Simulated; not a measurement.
# BrCl: the cell at several levels of theory

Cell and atoms of BrCl built on the database structure prototype are relaxed in turn with PBE-D3(BJ), r2SCAN+rVV10 and PBE-D4.

Code: an electronic-structure code. PAW datasets, plane waves, zero pressure. Calculated at 0 K for a non-magnetic cell.

### Step 1. The structure to begin with

The symmetry is Cmcm (No. 63, orthorhombic); a = 7.878 Å, b = 4.928 Å, c = 7.811 Å in the conventional setting, 37.90 Å³ an atom. Around Br lie 2 Cl at 2.41 Å; around Cl lie 2 Br at 2.41 Å.

Structure file:

```xyz
4
Lattice="3.9389 -2.4638 0.0000 3.9389 2.4638 0.0000 0.0000 0.0000 7.8107" Properties=species:S:1:pos:R:3 pbc="T T T"
Br    0.0000    0.0000    0.0000
Br    0.0000    0.0000    3.9054
Cl    3.9389    1.0513    1.9527
Cl    3.9389   -1.0513    5.8580
```

### Step 2. PBE-D3(BJ): cell and atoms

Contents of input.yaml:

```yaml
crystal:
  lattice:
    - [3.938873, -2.463758, 0.0]
    - [3.938873, 2.463758, 0.0]
    - [0.0, 0.0, 7.810701]
  atoms:
    - { symbol: Br, position: [0.0, 0.0, 0.0] }
    - { symbol: Br, position: [0.0, 0.0, 0.5] }
    - { symbol: Cl, position: [0.286648, 0.713352, 0.25] }
    - { symbol: Cl, position: [0.713352, 0.286648, 0.75] }
kpoints:
  mp_grid: { grid: [6, 6, 4] }
hamiltonian:
  xc: pbe
  dispersion: d3bj
scf:
  occupations: { method: fermi_dirac, width: 0.02 }
relax:
  f_tol: 0.005
  cell: {}
```

Launch:

```sh
dft run input.yaml --threads 2 --pin off --max-ram 2211MiB --backend cpu --events-out ev --progress --plain --runs-dir out
```

The runs that follow: Relaxation with r2SCAN+rVV10; Relaxing with PBE-D4.

**Question.** What will these runs give? Wanted: for each run, a; b; c; volume; space group; SCF geometries.

**Answer**, as computed:

| level | a (Å) | b (Å) | c (Å) | volume (Å³/atom) | space group | SCF geometries |
| --- | --- | --- | --- | --- | --- | --- |
| PBE-D3(BJ) | 6.633 | 4.616 | 7.789 | 29.817 | Cmcm | 8 |
| r2SCAN+rVV10 | 6.392 | 4.568 | 7.702 | 28.112 | Cmcm | 7 |
| PBE-D4 | 6.619 | 4.608 | 7.785 | 29.679 | Cmcm | 3 |

In words: From the start to the first minimum the volume moved by -21.3 %. r2SCAN+rVV10 gives the smallest cell and PBE-D3(BJ) the largest; they differ by 6.1 % in volume, a mean of 2.0 % in length.

Wall-clock times with 4 atoms in the input: PBE-D4 relaxation, 3.4 s; PBE-D3(BJ) relaxation, 10 s; r2SCAN+rVV10 relaxation, 36 s. They ran on 2 threads of Intel Xeon 6975P-C (Granite Rapids). The times give a sense of scale, and aren't a controlled comparison. The hosts were shared with other jobs. The program was a development build.
